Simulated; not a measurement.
The system is MoSe.

```
CELL_PARAMETERS angstrom
3.47067 0.00000 0.00000
-1.73533 3.00569 0.00000
0.00000 0.00000 4.37280
ATOMIC_POSITIONS crystal
Mo 0.66667 0.33333 0.02544
Se 0.33333 0.66667 0.11843
```

The cell was built by a generator and needn't be a form met in nature.

```yaml
Program: an electronic-structure code
Task: relaxation of cell and atoms
Functional: PBEsol
Dispersion: D4
Potentials_or_basis: built-in PAW
Cutoff: "420 eV (not typed: the program's choice for these potentials)"
k_mesh: 9 × 9 × 6
Occupations: fermi-dirac, width 0.05 eV
Spin: no spin polarisation
```

At the start: volume 22.81 Å³/atom.

How do energy, volume and symmetry change on relaxing?

It ends after 19 steps and the volume is 15.69 Å³/atom (-31.2 %); space group P-6m2 (No. 187, to 0.05 Å).

The path:
| step | energy change (eV) | largest force (eV/Å) | volume (Å³) |
| --- | --- | --- | --- |
| 1 | 0.0000 | 5.9420 | 45.62 |
| 2 | -3.0938 | 4.2410 | 50.01 |
| 3 | -4.2392 | 1.4099 | 50.99 |
| 4 | -4.7312 | 0.5984 | 46.94 |
| 5 | -5.2599 | 0.4514 | 42.45 |
| 6 | -5.8114 | 0.7931 | 38.35 |
| 7 | -6.3221 | 0.6137 | 34.60 |
| 8 | -6.4295 | 0.2009 | 33.41 |
| 9 | -6.4498 | 0.2138 | 32.74 |
| 10 | -6.4571 | 0.1296 | 32.26 |
| 11 | -6.4630 | 0.1062 | 32.00 |
| 12 | -6.4821 | 0.0231 | 31.54 |
| 13 | -6.4972 | 0.0244 | 31.10 |
| 14 | -6.4986 | 0.0001 | 31.45 |
| 15 | -6.4987 | 0.0003 | 31.38 |
| 16 | -6.4987 | 0.0001 | 31.39 |
| 17 | -6.4973 | 0.0001 | 31.39 |
| 18 | -6.4973 | 0.0001 | 31.38 |
| 19 | -6.4973 | 0.0001 | 31.38 |

Final structure:
```cif
data_structure
_symmetry_space_group_name_H-M 'P 1'
_symmetry_Int_Tables_number 1
_cell_length_a 3.1567
_cell_length_b 3.1567
_cell_length_c 3.6364
_cell_angle_alpha 90.000
_cell_angle_beta 90.000
_cell_angle_gamma 120.000
_cell_volume 31.38
loop_
_atom_site_label
_atom_site_type_symbol
_atom_site_fract_x
_atom_site_fract_y
_atom_site_fract_z
_atom_site_occupancy
Mo1 Mo 0.66667 0.33333 0.82194 1
Se1 Se 0.33333 0.66667 0.32194 1
```

Caveat: the volume moved by over 15 %; the plane-wave basis is chosen anew once the cell has moved, so the energies of steps on either side of that aren't comparable; the PAW data sets come from PBE, with cores solved anew for the run's functional, which leaves a small shift of forces and pressure.

The PBEsol+D4 cell relaxation behind this (2 atoms in its input) needed 1.9 min of wall time on 2 threads of Intel Xeon at 2.5 GHz (Skylake/Cascade Lake), with a peak memory of 0.43 GiB. Command: `dft run input.yaml --threads 2 --pin off --max-ram 5632MiB --backend cpu --events-out ev --progress --plain --runs-dir out`. The host was shared with other jobs. The program was a development build.
